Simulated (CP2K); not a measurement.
# TiO2 (titanium dioxide): PBE/TZV2P-MOLOPT-PBE-GTH (core potential)

What is the vertical ionisation energy of TiO2 (titanium dioxide) at PBE/TZV2P-MOLOPT-PBE-GTH (core potential)? 

Program for the calculation: CP2K 2026.2.

## 1. The molecule

TiO2 has 3 atoms, charge 0, and is taken as a singlet. As SMILES, `[O]=[Ti]=[O]`. The shape is that of a PBE0-D4/def2-TZVP optimisation.

Bond lengths: O1–Ti2 1.628 Å, Ti2–O3 1.628 Å. Angles: O1–Ti2–O3 111.8°.

## 2. A single-point energy at PBE/TZV2P-MOLOPT-PBE-GTH (core potential)

The input, run.inp:

```
&GLOBAL
    PROJECT run
    RUN_TYPE ENERGY
    PRINT_LEVEL MEDIUM
&END GLOBAL

&FORCE_EVAL
    METHOD QUICKSTEP
    &DFT
        BASIS_SET_FILE_NAME BASIS_MOLOPT_UZH
        POTENTIAL_FILE_NAME POTENTIAL_UZH
        CHARGE 0
        MULTIPLICITY 1
        ! Quickstep
        &QS
            METHOD GPW
            EPS_DEFAULT 1.0E-10
        &END QS
        ! real-space grids
        &MGRID
            CUTOFF 400
            REL_CUTOFF 50
            NGRIDS 4
        &END MGRID
        ! cluster boundary conditions
        &POISSON
            PERIODIC NONE
            POISSON_SOLVER MULTIPOLE
        &END POISSON
        &SCF
            SCF_GUESS ATOMIC
            EPS_SCF 1.0E-06
            MAX_SCF 30
            &OT ON
                MINIMIZER DIIS
                PRECONDITIONER FULL_ALL
            &END OT
            &OUTER_SCF
                EPS_SCF 1.0E-06
                MAX_SCF 10
            &END OUTER_SCF
        &END SCF
        ! functional
        &XC
            &XC_FUNCTIONAL PBE
            &END XC_FUNCTIONAL
        &END XC
        &PRINT
            &MOMENTS
                PERIODIC F
                REFERENCE COM
                MAX_MOMENT 1
            &END MOMENTS
            &MO_CUBES
                NLUMO 5
                NHOMO -1
                WRITE_CUBE F
            &END MO_CUBES
            &HIRSHFELD OFF
            &END HIRSHFELD
        &END PRINT
    &END DFT
    &SUBSYS
        &CELL
            ABC [angstrom] 9 8.4 8.2
            PERIODIC NONE
        &END CELL
        &COORD
            O      5.488550     4.910400     4.710400
            Ti     4.702550     3.489600     4.597400
            O      3.511450     3.544800     3.489600
        &END COORD
        &KIND O
            BASIS_SET TZV2P-MOLOPT-PBE-GTH-q6
            POTENTIAL GTH-PBE-q6
        &END KIND
        &KIND Ti
            BASIS_SET TZV2P-MOLOPT-PBE-GTH-q12
            POTENTIAL GTH-PBE-q12
        &END KIND
    &END SUBSYS
&END FORCE_EVAL
```

The run is started by

```console
$ OMP_NUM_THREADS=1 cp2k.psmp -i run.inp -o run.out
```

Standard output:

```text
CP2K| version string:                                       CP2K version 2026.2
[...]
 GLOBAL| Method name                                                        CP2K
[...]
 GLOBAL| Run type                                                         ENERGY
[...]
 DFT| Spin restricted Kohn-Sham (RKS) calculation                            RKS
 DFT| Multiplicity                                                             1
[...]
 DFT| Charge                                                                   0
[...]
 FUNCTIONAL| PBE:
 QS| Method:                                                                 GPW
[...]
 QS| Density cutoff [a.u.]:                                                200.0
[...]
 QS| Relative density cutoff [a.u.]:                                        25.0
[...]
                             - Atoms:                                          3
[...]
                             - Spherical basis functions:                    100
[...]
 Number of electrons:                                                         24
[...]
     1 OT DIIS     0.15E+00    0.8     0.20255358       -87.5837825734 -8.76E+01
[...]
     5 OT DIIS     0.15E+00    0.8     0.00000007       -90.1174156464 -1.73E-10
  *** SCF run converged in     5 steps ***
[...]
  Overlap energy of the core charge distribution:               0.00000000050788
  Self energy of the core charge distribution:               -189.70943342368844
  Core Hamiltonian energy:                                     51.04281467853701
  Hartree energy:                                              62.89084710738745
  Exchange-correlation energy:                                -14.34164400913490
  Total energy:                                               -90.11741564639100
[...]
                     Mulliken Population Analysis
 #  Atom  Element  Kind  Atomic population                           Net charge
       1     O        1          6.511887                             -0.511887
       2     Ti       2         10.975974                              1.024026
       3     O        1          6.512139                             -0.512139
 # Total charge                             24.000000                  0.000000
[...]
  Dipole moment [Debye]
    X=  0.1409607E+01 Y= -0.5165245E+01 Z=  0.3490121E+01  Total=      6.3912204
[...]
 WARNING : did not converge in ot_eigensolver
 number of iterations          299  exceeded maximum
 current gradient / target gradient   3.1209407060689046E-004  /    1.0000000000000001E-005
[...]
 HOMO - LUMO gap [eV] :    2.284638
 ENERGY| Total FORCE_EVAL ( QS ) energy [hartree]            -90.117415646390995
[...]
```

Wall time 31 s (1 thread of Arm Neoverse V1, shared host); peak memory 0.58 GiB.

## 3. The doublet cation

The input, mol.inp:

```
&GLOBAL
 PROJECT_NAME mol
 RUN_TYPE ENERGY
 PRINT_LEVEL MEDIUM
&END GLOBAL

&FORCE_EVAL
 METHOD QUICKSTEP
 &DFT
  BASIS_SET_FILE_NAME BASIS_MOLOPT_UZH
  POTENTIAL_FILE_NAME POTENTIAL_UZH
  CHARGE 1
  MULTIPLICITY 2
  UKS T
  &QS
   METHOD GPW
   EPS_DEFAULT 1.0E-10
  &END QS
  &MGRID
   CUTOFF 400
   REL_CUTOFF 50
   NGRIDS 4
  &END MGRID
  &POISSON
   PERIODIC NONE
   POISSON_SOLVER MULTIPOLE
  &END POISSON
  &SCF
   SCF_GUESS ATOMIC
   EPS_SCF 1.0E-06
   MAX_SCF 50
   &OT ON
    MINIMIZER DIIS
    PRECONDITIONER FULL_ALL
   &END OT
   &OUTER_SCF
    EPS_SCF 1.0E-06
    MAX_SCF 5
   &END OUTER_SCF
  &END SCF
  &XC
   &XC_FUNCTIONAL PBE
   &END XC_FUNCTIONAL
  &END XC
  &PRINT
   &MOMENTS
    PERIODIC F
    REFERENCE COM
    MAX_MOMENT 1
   &END MOMENTS
   &MO_CUBES
    NLUMO 3
    NHOMO -1
    WRITE_CUBE F
   &END MO_CUBES
   &HIRSHFELD OFF
   &END HIRSHFELD
  &END PRINT
 &END DFT
 &SUBSYS
  &CELL
   ABC [angstrom] 9 8.4 8.2
   PERIODIC NONE
  &END CELL
  &COORD
   O      0.921000     0.928800     0.444600
   Ti     0.135000    -0.492000     0.331600
   O     -1.056100    -0.436800    -0.776200
  &END COORD
  &TOPOLOGY
   &CENTER_COORDINATES
   &END CENTER_COORDINATES
  &END TOPOLOGY
  &KIND O
   BASIS_SET TZV2P-MOLOPT-PBE-GTH-q6
   POTENTIAL GTH-PBE-q6
  &END KIND
  &KIND Ti
   BASIS_SET TZV2P-MOLOPT-PBE-GTH-q12
   POTENTIAL GTH-PBE-q12
  &END KIND
 &END SUBSYS
&END FORCE_EVAL
```

The run is started by

```console
$ OMP_NUM_THREADS=1 cp2k.psmp -i mol.inp > mol.out 2>&1
```

Standard output:

```text
CP2K| version string:                                       CP2K version 2026.2
[...]
 GLOBAL| Method name                                                        CP2K
[...]
 GLOBAL| Run type                                                         ENERGY
[...]
 DFT| Spin unrestricted (spin-polarized) Kohn-Sham calculation               UKS
 DFT| Multiplicity                                                             2
[...]
 DFT| Charge                                                                   1
[...]
 FUNCTIONAL| PBE:
 QS| Method:                                                                 GPW
[...]
 QS| Density cutoff [a.u.]:                                                200.0
[...]
 QS| Relative density cutoff [a.u.]:                                        25.0
[...]
                             - Atoms:                                          3
[...]
                             - Spherical basis functions:                    100
[...]
 Number of electrons:                                                         12
[...]
     1 OT DIIS     0.15E+00    1.3     0.11079735       -86.9212174948 -8.69E+01
[...]
     9 OT DIIS     0.15E+00    1.4     0.00000052       -89.7676130265 -3.33E-10
  *** SCF run converged in     9 steps ***
[...]
  Overlap energy of the core charge distribution:               0.00000000050788
  Self energy of the core charge distribution:               -189.70943342368844
  Core Hamiltonian energy:                                     50.55044164103774
  Hartree energy:                                              63.38366808152405
  Exchange-correlation energy:                                -13.99228932585804
  Total energy:                                               -89.76761302647682
[...]
                     Mulliken Population Analysis
 #  Atom  Element  Kind  Atomic population (alpha,beta) Net charge  Spin moment
       1     O        1         3.408075     2.806780    -0.214855     0.601295
       2     Ti       2         5.183395     5.387066     1.429538    -0.203671
       3     O        1         3.408529     2.806154    -0.214683     0.602375
 # Total charge and spin       12.000000    11.000000     1.000000     1.000000
[...]
  Dipole moment [Debye]
    X=  0.1071097E+01 Y= -0.3923118E+01 Z=  0.2650060E+01  Total=      4.8539589
[...]
 HOMO - LUMO gap [eV] :    1.575079
 ENERGY| Total FORCE_EVAL ( QS ) energy [hartree]            -89.767613026476823
[...]
```

It took 84 s on 1 thread of Arm Neoverse V1, shared host; peak memory 0.72 GiB.

## 4. Results

At PBE/TZV2P-MOLOPT-PBE-GTH (core potential):

| quantity | value |
| --- | --- |
| singlet TiO2: total energy | -90.11742 Eh |
| singlet TiO2: dipole moment | 6.39 D |
| singlet TiO2: HOMO energy | -5.71 eV |
| singlet TiO2: LUMO energy | -3.43 eV |
| singlet TiO2: HOMO–LUMO gap | 2.28 eV |
| doublet cation: total energy | -89.76761 Eh |
| doublet cation: HOMO energy (highest over α and β) | -14.91 eV |
| doublet cation: LUMO energy (lowest over α and β) | -13.34 eV |
| doublet cation: ⟨S²⟩ | 0.775 |
| vertical ionisation energy (to the doublet cation) | 9.519 eV |

**Reading.** The vertical ionisation energy comes to 9.52 eV (918 kJ/mol). The negative HOMO energy of the first species, 5.71 eV, lies 3.81 eV below that difference.
